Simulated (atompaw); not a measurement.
# Yb: generating and testing a PAW (atompaw) potential

Task: generate the file, and judge it by its logarithmic derivatives, its ghosts and its cutoff.

The numbers are computed with atompaw 4.2.0.5 (PBE, scalar-relativistic, spin-unpolarised reference atom).

### 1 Starting point

The settings as typed:

```json
{"element": "ytterbium (Yb, Z = 70)", "type": "PAW", "frozen core": "[Kr] 4d10 5s2", "valence charge": "22", "reference configuration": "4f14 5p6 5d0 6s2 6p0", "partial waves": "6s (bound): rc 3.00 bohr; 6s channel at 0.25 Ry: rc 3.00 bohr; 5p (bound): rc 2.45 bohr; 6p (bound, empty): rc 3.00 bohr; 5d (bound, empty): rc 3.00 bohr; 5d channel at 0.45 Ry: rc 3.00 bohr; 4f (bound): rc 1.00 bohr; 4f channel at 0.55 Ry: rc 1.00 bohr", "local potential": "troulliermartins scheme with l = 4 at 1 Ry, radius 2.05 bohr", "core correction": "smooth core density matched at 1.80 bohr", "augmentation charge": "besselshape compensation charge, radius 2.50 bohr; PAW radius 3.00 bohr; waves and projectors: custom polynom vanderbiltortho"}
```

The outer shells as boxes (Hund's rule for the drawing; the calculation is spin-unpolarised):

```
[Kr] core
4d [↑↓][↑↓][↑↓][↑↓][↑↓]
5s [↑↓]
4f [↑↓][↑↓][↑↓][↑↓][↑↓][↑↓][↑↓]
5p [↑↓][↑↓][↑↓]
5d [  ][  ][  ][  ][  ]
6s [↑↓]
6p [  ][  ][  ]
```

An earlier all-electron run gives the scale for the radii.

All-electron outer shells of the reference configuration (PBE, scalar-relativistic, ld1.x):

| shell | level (eV) | outermost node (bohr) | outermost maximum (bohr) |
| --- | --- | --- | --- |
| 4d | -177.93 | 0.24 | 0.49 |
| 5s | -54.92 | 0.58 | 1.07 |
| 5p | -27.42 | 0.62 | 1.24 |
| 6s | -3.92 | 1.47 | 3.28 |
| 4f | -3.01 | – | 0.49 |
| 6p | -1.11 | 1.81 | 4.66 |
| 5d | -0.67 | 0.70 | 2.12 |

### 2 Generation

Yb.input reads:

```
Yb 70
GGA-PBE scalarrelativistic loggrid 2001 logderivrange -4 5 226
6 6 5 4 0 0
6 1 0
5 2 0
0 0 0
c
c
c
c
c
v
c
c
c
v
v
c
c
v
v
3
3.00 2.50 2.05 1.80
y
0.25
n
n
y
0.45
n
y
0.55
n
custom polynom vanderbiltortho besselshape
4 1 troulliermartins
3.00
3.00
2.45
3.00
3.00
3.00
1.00
1.00
PWSCFOUT
UPFDX 0.0125d0 UPFXMIN -7.d0 UPFZMESH 70.d0
END
```

On the command line:

```bash
$ atompaw < Yb.input > Yb.log
```

The output, the file Yb (summary file):

```text
 Completed calculations for Yb (AE)

 Exchange-correlation type: GGA, Perdew-Burke-Ernzerhof

 Radial integration grid is logarithmic 
 r0 =   9.7284957E-05 h =   6.8099470E-03   n =      2001 rmax =   8.0000000E+01

 Scalar relativistic calculation

 AEatom converged in  72 iterations
   nz     =  70.00
   delta  =       1.908638266126E-15

 All Electron Orbital energies:         
  n  l      occupancy      energy
  1  0      2.0000000E+00 -4.5014853E+03
  2  0      2.0000000E+00 -7.6265601E+02
  3  0      2.0000000E+00 -1.7190184E+02
  4  0      2.0000000E+00 -3.3818710E+01
  5  0      2.0000000E+00 -4.0371736E+00
  6  0      2.0000000E+00 -2.8813372E-01
  2  1      6.0000000E+00 -6.7208929E+02
  3  1      6.0000000E+00 -1.4460612E+02
  4  1      6.0000000E+00 -2.4861437E+01
  5  1      6.0000000E+00 -2.0157664E+00
  6  1      0.0000000E+00 -8.1342736E-02
  3  2      1.0000000E+01 -1.1139965E+02
  4  2      1.0000000E+01 -1.3078161E+01
  5  2      0.0000000E+00 -4.9093277E-02
  4  3      1.4000000E+01 -2.2178771E-01

 Total energy
   Total                    :   -28119.60969856126758

 ---
 Completed calculations for Yb (SC)

 Exchange-correlation type: GGA, Perdew-Burke-Ernzerhof

 Radial integration grid is logarithmic 
 r0 =   9.7284957E-05 h =   6.8099470E-03   n =      2001 rmax =   8.0000000E+01

 Scalar relativistic calculation

 SCatom converged in   4 iterations
   nz     =  70.00
   delta  =       9.160183076307E-15

 Valence Electron Orbital energies:         
  n  l      occupancy      energy
   6  0      2.0000000E+00 -2.8813372E-01
   5  1      6.0000000E+00 -2.0157664E+00
   6  1      0.0000000E+00 -8.1342736E-02
   5  2      0.0000000E+00 -4.9093277E-02
   4  3      1.4000000E+01 -2.2178771E-01

 Total energy
   Total                    :   -28119.60969856293377
   Valence                  :     -938.52965791850113

 PAW parameters: 
       lmax =            3
         rc =    3.0029675806369642     
        irc =         1519
   rc_shape =    2.5156622668241897     
    rc_vloc =    2.0507978645467251     
    rc_core =    1.8018850621023030     
   Vloc: Norm-conserving Troullier-Martins with l= 4;e=   1.0000E+00
   Projector type: polynomial pseudization + Vanderbilt ortho.
   Bessel compensation charge shape zeroed at   2.5157E+00

 Number of basis functions     8
 No.   n  nodes  l      Energy         Cp coeff         Occ
  1    6    5    0   -0.2881337E+00  0.2410062E+03  0.2000000E+01
  2  999    6    0    0.2500000E+00  0.2722138E+02  0.0000000E+00
  3    5    3    1   -0.2015766E+01  0.9728355E+00  0.6000000E+01
  4    6    4    1   -0.8134274E-01  0.2662732E+02  0.0000000E+00
  5    5    2    2   -0.4909328E-01 -0.8328633E+01  0.0000000E+00
  6  999    3    2    0.4500000E+00 -0.8827472E-01  0.0000000E+00
  7    4    0    3   -0.2217877E+00  0.9880619E+02  0.1400000E+02
  8  999    1    3    0.5500000E+00  0.7484250E+03  0.0000000E+00

 Eigenvalues of overlap operator (in the basis of projectors):
    1        1.03410738E-01
    2        5.43129326E-01
    3        1.02905511E+00
    4        7.11236640E+00
    5        2.15660069E+03
    6        3.07042780E+03
    7        4.21957039E+03
    8        5.72237424E+03

 Orbital leakage outside PAW augmentation regions
   orb  is_core?  %out_of_sphere
   1 0    T           0.00
   2 0    T           0.00
   3 0    T           0.00
   4 0    T           0.00
   5 0    T           0.12
   6 0    F          72.41
   2 1    T           0.00
   3 1    T           0.00
   4 1    T           0.00
   5 1    F           1.20
   6 1    F          93.53
   3 2    T           0.00
   4 2    T           0.00
   5 2    F          57.52
   4 3    F           0.64

 Summary of PAW energies
   Total valence energy     :   -938.52961347024552
   Smooth energy            :    111.68919179437144
   One center               :  -1050.21880526461700
   Smooth kinetic           :    173.20373519684949
   Vloc energy              :    -45.19928970695321
   Smooth exch-corr         :    -19.57816622433164
   One-center xc            :   -565.97022404295615
```

Run time: 31 s. Hardware: 1 thread of Intel Xeon 6975P-C, shared host.

Partial waves on a coarse radial grid (AE all-electron, PS pseudo):

| r (bohr) | 6s AE | 6s PS | 5d AE | 5d PS |
| --- | --- | --- | --- | --- |
| 0.115 | -0.0524 | -0.0040 | 0.1163 | 0.0003 |
| 0.231 | -0.0226 | -0.0071 | -0.0039 | 0.0021 |
| 0.346 | 0.1382 | -0.0085 | -0.1517 | 0.0068 |
| 0.462 | 0.1131 | -0.0074 | -0.1753 | 0.0158 |
| 0.577 | -0.0136 | -0.0032 | -0.1099 | 0.0298 |
| 0.692 | -0.1387 | 0.0048 | -0.0099 | 0.0494 |
| 0.808 | -0.2192 | 0.0169 | 0.0942 | 0.0750 |
| 0.923 | -0.2478 | 0.0333 | 0.1869 | 0.1059 |
| 1.038 | -0.2340 | 0.0541 | 0.2646 | 0.1415 |
| 1.154 | -0.1897 | 0.0794 | 0.3277 | 0.1812 |
| 1.269 | -0.1267 | 0.1084 | 0.3765 | 0.2229 |
| 1.385 | -0.0532 | 0.1414 | 0.4139 | 0.2657 |
| 1.500 | 0.0232 | 0.1769 | 0.4413 | 0.3075 |
| 1.615 | 0.0986 | 0.2147 | 0.4610 | 0.3467 |
| 1.731 | 0.1707 | 0.2542 | 0.4747 | 0.3826 |
| 1.846 | 0.2364 | 0.2938 | 0.4834 | 0.4131 |
| 1.962 | 0.2962 | 0.3332 | 0.4883 | 0.4382 |
| 2.077 | 0.3485 | 0.3710 | 0.4904 | 0.4570 |
| 2.192 | 0.3940 | 0.4066 | 0.4902 | 0.4698 |
| 2.308 | 0.4332 | 0.4395 | 0.4884 | 0.4773 |
| 2.423 | 0.4659 | 0.4686 | 0.4853 | 0.4801 |
| 2.538 | 0.4928 | 0.4938 | 0.4813 | 0.4793 |
| 2.654 | 0.5148 | 0.5150 | 0.4766 | 0.4761 |
| 2.769 | 0.5318 | 0.5318 | 0.4715 | 0.4714 |
| 2.885 | 0.5447 | 0.5447 | 0.4659 | 0.4659 |
| 3.000 | 0.5537 | 0.5537 | 0.4602 | 0.4602 |

### 3 Scattering by logarithmic derivatives

Taken from the files of the generation run. The phase is arctan(r·u′/u) with u = r·R, unwrapped, with energies in Ry. A pole is an energy at which the radial function vanishes at the test radius. The pseudo phase is shifted by a multiple of π to meet the all-electron one at the reference energy. Levels narrower than the energy grid can be missing from the poles. The last column is the largest difference on the grid between −1 and +1 Ry.

| channel | radius (bohr) | reference (Ry) | poles AE | poles PS | window around the reference with phases within 0.05 rad (Ry) | largest difference near zero (rad) |
| --- | --- | --- | --- | --- | --- | --- |
| s | 3.00 | -0.29 | 1.82 | 1.81 | -3.9 to 3.4 | 0.000 |
| p | 3.00 | -0.08 | -1.93, 3.13 | -1.93, 2.22 | below 0.6 | 0.083 |
| d | 3.00 | -0.05 | 0.66 | 0.66 | below 2.6 | 0.000 |
| f | 3.00 | -0.22 | -0.22, 3.40 | -0.22, 3.41 | the whole range | 0.000 |

Phases (rad) along the scan:

| E (Ry) | p AE | p PS | f AE | f PS |
| --- | --- | --- | --- | --- |
| -4.00 | 1.388 | 1.387 | 1.418 | 1.418 |
| -3.52 | 1.371 | 1.370 | 1.410 | 1.410 |
| -3.04 | 1.346 | 1.344 | 1.400 | 1.400 |
| -2.56 | 1.292 | 1.290 | 1.388 | 1.388 |
| -2.08 | -0.285 | -0.290 | 1.374 | 1.374 |
| -1.60 | -1.754 | -1.755 | 1.355 | 1.355 |
| -1.12 | -1.833 | -1.835 | 1.329 | 1.329 |
| -0.64 | -1.916 | -1.917 | 1.287 | 1.287 |
| -0.16 | -2.058 | -2.058 | -1.762 | -1.762 |
| 0.32 | -2.412 | -2.418 | -1.940 | -1.940 |
| 0.80 | -3.453 | -3.537 | -2.101 | -2.101 |
| 1.28 | -4.239 | -4.325 | -2.548 | -2.548 |
| 1.76 | -4.491 | -4.579 | -3.759 | -3.759 |
| 2.24 | -4.604 | -4.719 | -4.379 | -4.378 |
| 2.72 | -4.670 | -4.867 | -4.580 | -4.579 |
| 3.20 | -4.718 | -5.268 | -4.681 | -4.680 |
| 3.68 | -4.759 | -7.116 | -4.752 | -4.750 |
| 4.16 | -4.799 | -7.585 | -4.819 | -4.816 |
| 4.64 | -4.845 | -7.705 | -4.905 | -4.898 |

### 4 Cutoff and ghost test in a Bessel basis

A separate test, outside the generator: the pseudo-atom's Hamiltonian at the reference potential is diagonalised in spherical Bessel functions j_l(qr) that vanish at 20 bohr, with q² up to the cutoff.

All-electron valence levels (Ry): 6s -0.2881, 5p -2.0158, 6p -0.0813, 5d -0.0491, 4f -0.2218. The lowest levels of each channel (Ry) by cutoff; the last column sums, over occupied levels, occupation times the distance from the level at 400 Ry. A positive value at high cutoff is not a bound level.

| cutoff (Ry) | s #1 | s #2 | p #1 | p #2 | d #1 | f #1 | Σ f·Δε (mRy) |
| --- | --- | --- | --- | --- | --- | --- | --- |
| 8 | -6.6473 | -0.2880 | -1.9439 | -0.0812 | -0.0472 | 0.0978 | 4904.2 |
| 25 | -6.9924 | -0.2881 | -2.0157 | -0.0813 | -0.0491 | 0.0978 | 4472.9 |
| 50 | -6.9936 | -0.2881 | -2.0158 | -0.0813 | -0.0491 | 0.0978 | 4472.4 |
| 100 | -6.9937 | -0.2881 | -2.0158 | -0.0813 | -0.0491 | -0.1848 | 516.7 |
| 180 | -6.9937 | -0.2881 | -2.0158 | -0.0813 | -0.0491 | -0.2182 | 48.7 |
| 230 | -6.9937 | -0.2881 | -2.0158 | -0.0813 | -0.0491 | -0.2210 | 9.4 |
| 400 | -6.9937 | -0.2881 | -2.0158 | -0.0813 | -0.0491 | -0.2217 | 0.0 |

The sum stays within 10 mRy from 230 Ry and within 1 mRy only somewhere over 300 Ry. The sum leaves out empty levels, which can need more. Ghost test: ghost state, bound below the all-electron valence or empty levels of the same l: s at -95.2 eV.

### 5 Outcome

| quantity | value |
| --- | --- |
| cutoffs for 10 and 1 mRy, occupied levels | 230 Ry and over 300 Ry |
| bound ghosts | s at -95.15 eV |
| largest phase difference near zero energy, channels read | 0.083 rad |
| lowest eigenvalue of the overlap (Bessel basis) | 0.191 (s) |
| share of valence orbitals outside the PAW sphere | 6s 72 %, 5p 1 %, 6p 94 %, 5d 58 %, 4f 1 % |
| UPF file | written |

In words: A bound ghost (s) makes it unfit for use: electrons can fall into a state that the atom doesn't have. The potential is very hard: the looser tolerance needs 230 Ry. The tighter tolerance needs over 300 Ry, and converged work needs a cutoff nearer that. The slowest occupied level is 4f: taken alone it needs 230 Ry to come within 1 mRy, against 18 Ry for 5p. Of the channels read, p scatters worst near zero energy, by up to 0.08 rad. These are tests on the free atom; a crystal test is still owed.
